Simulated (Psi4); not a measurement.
# BGeSiH4F (SMILES F[SiH]1[BH][GeH2]1): r2SCAN/def2-SVP

Aim: the vertical singlet–triplet gap of BGeSiH4F at r2SCAN/def2-SVP, from 2 runs. 

The results are computed with Psi4 1.11.

**1. The structure to begin with**

The species is BGeSiH4F (8 atoms), meant as a singlet with charge 0. As SMILES, `F[SiH]1[BH][GeH2]1`. The shape is that of a PBE0-D4/def2-TZVP optimisation.

Bond lengths: F1–Si2 1.593 Å, Si2–B3 1.853 Å, B3–Ge4 1.921 Å, Si2–H5 1.480 Å, B3–H6 1.187 Å, Ge4–H7 1.537 Å, Ge4–H8 1.538 Å. Angles: F1–Si2–B3 128.9°, Si2–B3–Ge4 100.3°, F1–Si2–H5 105.5°, B3–Si2–H5 125.6°, Si2–B3–H6 133.1°, Ge4–B3–H6 126.6°, B3–Ge4–H7 123.7°, B3–Ge4–H8 127.8°, H7–Ge4–H8 108.5°. A long bond or contact: Si2–Ge4 2.898 Å.

**2. A single-point energy at r2SCAN/def2-SVP**

Input file calc.dat:

```
memory 1.6 GB

molecule molecule1 {
  0 1
  F
  Si 1 r2
  B 2 r3 1 a3
  Ge 3 r4 2 a4 1 d4
  H 2 r5 1 a5 3 d5
  H 3 r6 2 a6 5 d6
  H 4 r7 3 a7 6 d7
  H 4 r8 7 a8 5 d8

  r2 = 1.593257
  r3 = 1.853387
  a3 = 128.93901
  r4 = 1.921372
  a4 = 100.29026
  d4 = 179.67985
  r5 = 1.480206
  a5 = 105.45956
  d5 = 179.97889
  r6 = 1.186643
  a6 = 133.10954
  d6 = 179.94833
  r7 = 1.537306
  a7 = 123.68941
  d7 = 179.97603
  r8 = 1.538365
  a8 = 108.4964
  d8 = 179.85266
  units angstrom
  symmetry c1
  no_reorient
  no_com
}

set {
  basis                def2-SVP
  puream               true
  e_convergence        1e-09
  d_convergence        1e-08
  scf_type             pk
  dft_radial_points    99
  dft_spherical_points 590
}

E, wfn = energy("r2scan", return_wfn=True)
oeprop(wfn, "MAYER_INDICES", "WIBERG_LOWDIN_INDICES", "LOWDIN_CHARGES", title="R2SCAN")
print_variables()
```

Started as:

```sh
$ psi4 -n 1 calc.dat calc.out
```

calc.out, shortened:

```text
[...]
  Running in c1 symmetry.
[...]
  Nuclear repulsion =  285.399286166258946
[...]
  Multiplicity = 1
[...]
  Nalpha       = 32
  Nbeta        = 32
[...]
    Number of basis functions: 98
[...]
   @RKS iter   1: -2491.37065865923933   -1.65143e+00   2.53674e-02 ADIIS/DIIS
[...]
   @RKS iter  14: -2493.03673682757017   -1.72804e-11   6.74483e-09 DIIS
[...]
    Orbital Energies [Eh]
    ---------------------
    Doubly Occupied:
       1A   -398.121560     2A    -65.873398     3A    -49.588459
       4A    -44.091555     5A    -44.089236     6A    -44.088485
       7A    -24.506342     8A     -6.626900     9A     -6.168610
      10A     -5.261855    11A     -4.326663    12A     -4.320120
      13A     -4.317749    14A     -3.609514    15A     -3.607928
      16A     -3.601670    17A     -1.145219    18A     -1.136303
      19A     -1.133643    20A     -1.132187    21A     -1.130824
      22A     -1.129701    23A     -0.564873    24A     -0.508880
      25A     -0.442779    26A     -0.428343    27A     -0.416309
      28A     -0.389589    29A     -0.331333    30A     -0.310504
      31A     -0.274655    32A     -0.215748
[...]
  @RKS Final Energy: -2493.03673682757017
   => Energetics <=
    Nuclear Repulsion Energy =            285.3992861662589462
    One-Electron Energy =               -4038.6133909304667213
    Two-Electron Energy =                1376.0521126071855633
    DFT Exchange-Correlation Energy =    -115.8747446705481252
    Empirical Dispersion Energy =           0.0000000000000000
    VV10 Nonlocal Energy =                  0.0000000000000000
    Total Energy =                      -2493.0367368275701665
[...]
 Multipole Moments:
 ------------------------------------------------------------------------------------
     Multipole            Electronic (a.u.)      Nuclear  (a.u.)        Total (a.u.)
 ------------------------------------------------------------------------------------
 L = 1.  Multiply by 2.5417464519 to convert [e a0] to [Debye]
 Dipole X            :          0.0258847           -0.0242901            0.0015946
 Dipole Y            :         -1.4745365            1.9504902            0.4759536
 Dipole Z            :          7.4958439           -7.0863338            0.4095101
 Magnitude           :                                                    0.6278797
[...]
```

It took 30 s on 1 thread of Intel Xeon 6975P-C (Granite Rapids), shared host; peak memory 0.8 GiB.

**3. The triplet: energy and forces at U-r2SCAN/def2-SVP**

Input file run.py:

```python
import psi4

psi4.set_memory('1600 MB')
psi4.set_num_threads(1)
psi4.core.set_output_file('psi4.out', False)

m = psi4.geometry("""
0 3
F     -5.29539055    -0.18330343     1.97022846
Si    -2.37009451    -0.28742734     1.26536061
B     -0.75607942     0.88760436    -1.61231433
Ge     2.67774192    -0.00434637    -0.83998326
H     -1.12627677    -1.55052029     3.42909703
H     -1.48551371     1.91637126    -3.46651360
H      3.48352114    -1.33962685     1.61099152
H      5.04613567     0.45315632    -2.46250211
units bohr
symmetry c1
no_reorient
no_com
""")

options = {'basis': 'def2-SVP', 'reference': 'uks', 'puream': True, 'e_convergence': 1e-09, 'd_convergence': 1e-08, 'scf_type': 'pk', 'dft_radial_points': 99, 'dft_spherical_points': 590, 'maxiter': 100}
psi4.set_options(options)

e_tot, wfn = psi4.gradient('r2scan', molecule=m, return_wfn=True)
psi4.oeprop(wfn, 'WIBERG_LOWDIN_INDICES', 'QUADRUPOLE', 'MAYER_INDICES', title='R2SCAN')
print('gradient / Eh bohr^-1')
print(e_tot.np.round(6))
print(f'energy = {wfn.energy():.10f} Eh')
for k, v in sorted(psi4.core.scalar_variables().items()):
    print(f'{k:45s} {v:18.10f}')
```

Started as:

```sh
$ python run.py
```

psi4.out, shortened:

```text
[...]
  Running in c1 symmetry.
[...]
  Nuclear repulsion =  285.399266698174927
[...]
  Multiplicity = 3
[...]
  Nalpha       = 33
  Nbeta        = 31
[...]
    Number of basis functions: 98
[...]
   @UKS iter   1: -2491.38921218963515   -1.66999e+00   2.51143e-02 ADIIS/DIIS
[...]
   @UKS iter  15: -2492.97253221064375   -8.18545e-12   8.29687e-09 DIIS
[...]
   @S^2 Observed:                2.014654445E+00
[...]
    Orbital Energies [Eh]
    ---------------------
    Alpha Occupied:
       1A   -398.110516     2A    -65.863420     3A    -49.577566
       4A    -44.081187     5A    -44.078577     6A    -44.077989
       7A    -24.498187     8A     -6.661209     9A     -6.158494
      10A     -5.254594    11A     -4.315636    12A     -4.310364
      13A     -4.308746    14A     -3.603440    15A     -3.600860
      16A     -3.594798    17A     -1.138253    18A     -1.126917
      19A     -1.124531    20A     -1.123599    21A     -1.122206
      22A     -1.121274    23A     -0.587247    24A     -0.510997
      25A     -0.453905    26A     -0.425415    27A     -0.413664
      28A     -0.397083    29A     -0.335401    30A     -0.316052
      31A     -0.288730    32A     -0.260027    33A     -0.150319
[...]
  @UKS Final Energy: -2492.97253221064375
   => Energetics <=
    Nuclear Repulsion Energy =            285.3992666981749267
    One-Electron Energy =               -4038.8081058671432402
    Two-Electron Energy =                1376.3629280000945982
    DFT Exchange-Correlation Energy =    -115.9266210417698204
    Empirical Dispersion Energy =           0.0000000000000000
    VV10 Nonlocal Energy =                  0.0000000000000000
    Total Energy =                      -2492.9725322106437488
[...]
  -Total Gradient:
     Atom            X                  Y                   Z
    ------   -----------------  -----------------  -----------------
       1        0.026323823965    -0.001709748614    -0.004616671301
       2        0.010585586473     0.006802712466    -0.016863524652
       3        0.016346782869    -0.007165578279     0.009379365938
       4       -0.059138068027     0.005705812178     0.006414237928
       5       -0.001729602790     0.000299809262    -0.000084751951
       6        0.001937226430    -0.002573730197     0.004675924481
       7        0.002440748043    -0.000967908980     0.001193941221
       8        0.003318656426    -0.000403388595    -0.000096112549
[...]
```

Standard output:

```text
gradient / Eh bohr^-1
[[ 2.6324e-02 -1.7100e-03 -4.6170e-03]
 [ 1.0586e-02  6.8030e-03 -1.6864e-02]
 [ 1.6347e-02 -7.1660e-03  9.3790e-03]
 [-5.9138e-02  5.7060e-03  6.4140e-03]
 [-1.7300e-03  3.0000e-04 -8.5000e-05]
 [ 1.9370e-03 -2.5740e-03  4.6760e-03]
 [ 2.4410e-03 -9.6800e-04  1.1940e-03]
 [ 3.3190e-03 -4.0300e-04 -9.6000e-05]]
energy = -2492.9725322106 Eh
CURRENT ENERGY                                  -2492.9725322106
CURRENT REFERENCE ENERGY                        -2492.9725322106
DD SOLVATION ENERGY                                 0.0000000000
DFT FUNCTIONAL TOTAL ENERGY                     -2492.9725322106
DFT TOTAL ENERGY                                -2492.9725322106
DFT VV10 ENERGY                                     0.0000000000
DFT XC ENERGY                                    -115.9266210418
GRID ELECTRONS ALPHA                               32.9999997900
GRID ELECTRONS BETA                                30.9999998425
GRID ELECTRONS TOTAL                               63.9999996325
NUCLEAR REPULSION ENERGY                          285.3992666982
ONE-ELECTRON ENERGY                             -4038.8081058671
PCM POLARIZATION ENERGY                             0.0000000000
PE ENERGY                                           0.0000000000
SCF ITERATION ENERGY                            -2492.9725322106
SCF ITERATIONS                                     15.0000000000
SCF TOTAL ENERGY                                -2492.9725322106
TWO-ELECTRON ENERGY                              1376.3629280001
XC GRID RADIAL POINTS                              99.0000000000
XC GRID SPHERICAL POINTS                          590.0000000000
XC GRID TOTAL POINTS                           441167.0000000000
```

Run time: 52 s. Hardware: 1 thread of Intel Xeon 6975P-C (Granite Rapids), shared host; peak memory 0.81 GiB.

**4. Summary of results**

Level: r2SCAN/def2-SVP.

```
                                        quantity           value
                           singlet: total energy  -2493.03674 Eh
                          singlet: dipole moment          1.60 D
                            singlet: HOMO energy        -5.87 eV
                            singlet: LUMO energy        -3.13 eV
                          singlet: HOMO–LUMO gap         2.74 eV
                           triplet: total energy  -2492.97253 Eh
                          triplet: dipole moment          0.58 D
     triplet: HOMO energy (highest over α and β)        -4.09 eV
                                   triplet: ⟨S²⟩           2.015
               triplet: largest force on an atom      3.073 eV/Å
vertical energy of the triplet above the singlet        1.747 eV
```

**Reading.** At this shape the triplet lies 1.75 eV (40 kcal/mol) above the singlet.
